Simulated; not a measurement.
**Hf2Be3Cl: what a guessed cell relaxes into**

The task: take a trial cell of Hf2Be3Cl to zero force and stress.

Method: DFT PBE, scalar-relativistic, plane waves, PAW.

## 1. Starting point

Symmetry: P6/mmm, No. 191, hexagonal system. Conventional cell: a = 5.670 Å, b = 5.670 Å, c = 3.106 Å, α = 90.00°, β = 90.00°, γ = 120.00°. Hf (site symmetry -6m2) has 6 Be at 2.26 Å as nearest neighbours. Be (site symmetry mmm) has 4 Hf at 2.26 Å and 6 Be at 2.84 to 3.11 Å and 4 Cl at 3.23 Å as nearest neighbours. Cl (site symmetry 6/mmm) is surrounded by 2 Cl at 3.11 Å and 12 Be at 3.23 Å and 6 Hf at 3.27 Å.

As a file:

```
Hf Be Cl
1.0
     5.67049    0.00000    0.00000
    -2.83524    4.91079    0.00000
     0.00000    0.00000    3.10613
Hf Be Cl
2 3 1
Direct
  0.33333 0.66667 0.00000
  0.66667 0.33333 0.00000
  0.50000 0.00000 0.50000
  0.50000 0.50000 0.50000
  0.00000 0.50000 0.50000
  0.00000 0.00000 0.00000
```

Recipe of the guess: species swapped into a database cell of TbB2Ru3 (P6/mmm, No. 191), with Cl on the Tb sites, Hf on the B sites and Be on the Ru sites. Lengths come from tabulated atomic sizes and are only a guess.

## 2. A first look at the guess

File input.yaml:

```yaml
crystal:
  lattice:
    - [5.67048647, 0.0, 0.0]
    - [-2.83524324, 4.91078534, 0.0]
    - [0.0, 0.0, 3.10612639]
  atoms:
    - { symbol: Hf, position: [0.33333333, 0.66666667, 0.0] }
    - { symbol: Hf, position: [0.66666667, 0.33333333, 0.0] }
    - { symbol: Be, position: [0.5, 0.0, 0.5] }
    - { symbol: Be, position: [0.5, 0.5, 0.5] }
    - { symbol: Be, position: [0.0, 0.5, 0.5] }
    - { symbol: Cl, position: [0.0, 0.0, 0.0] }
basis:
  ecutwfc: 420
kpoints:
  mp_grid: { grid: [6, 6, 6] }
hamiltonian:
  xc: pbe
scf:
  occupations: { method: gaussian, width: 0.1 }
  lower_state_search: "off"
output:
  forces: true
  stress: true
  eigenvalues: true
```

On the command line:

```console
$ dft run input.yaml --threads 1 --pin off --max-ram 2048MiB --backend cpu --events-out ev --progress --plain --runs-dir out
```

Standard output, cut to the lines that bear on the results:

```text
[...]
SCF converged after 9 iterations
Free energy (F): -32792.267315 eV
[...]
E sigma→0 (E₀):  -32792.248599 eV
Entropy (-TS):   -0.037433 eV (-6.239 meV/atom)
Fermi energy:    12.725886 eV
[...]
--- Forces (eV/Å), atoms counted from 1 ---
  atom   1  Hf    -0.00000000     0.00000000     0.00000000
  atom   2  Hf     0.00000000    -0.00000000     0.00000000
  atom   3  Be     0.00000000     0.00000000     0.00000000
  atom   4  Be     0.00000000    -0.00000000     0.00000000
  atom   5  Be    -0.00000000     0.00000000     0.00000000
  atom   6  Cl     0.00000000     0.00000000     0.00000000
[...]
--- Stress (GPa, compression-positive) ---
       25.470946      -0.000000       0.000000
       -0.000000      25.470946       0.000000
        0.000000       0.000000      54.995901
  P = ⅓ Tr σ = 35.3126 GPa (353.126 kbar)
--- Band table (eV; the first three rows and the last of 28) ---
[...]
```

Wall time 3 s (1 thread of Intel Xeon 6975P-C (Granite Rapids), shared host); peak memory 0.44 GiB.

From the probe: pressure 35.3 GPa, largest force 0.00 eV/Å, gap on this mesh none (metal). A cheap, loose relaxation comes first.

(Part 1 of 3 ends here.)
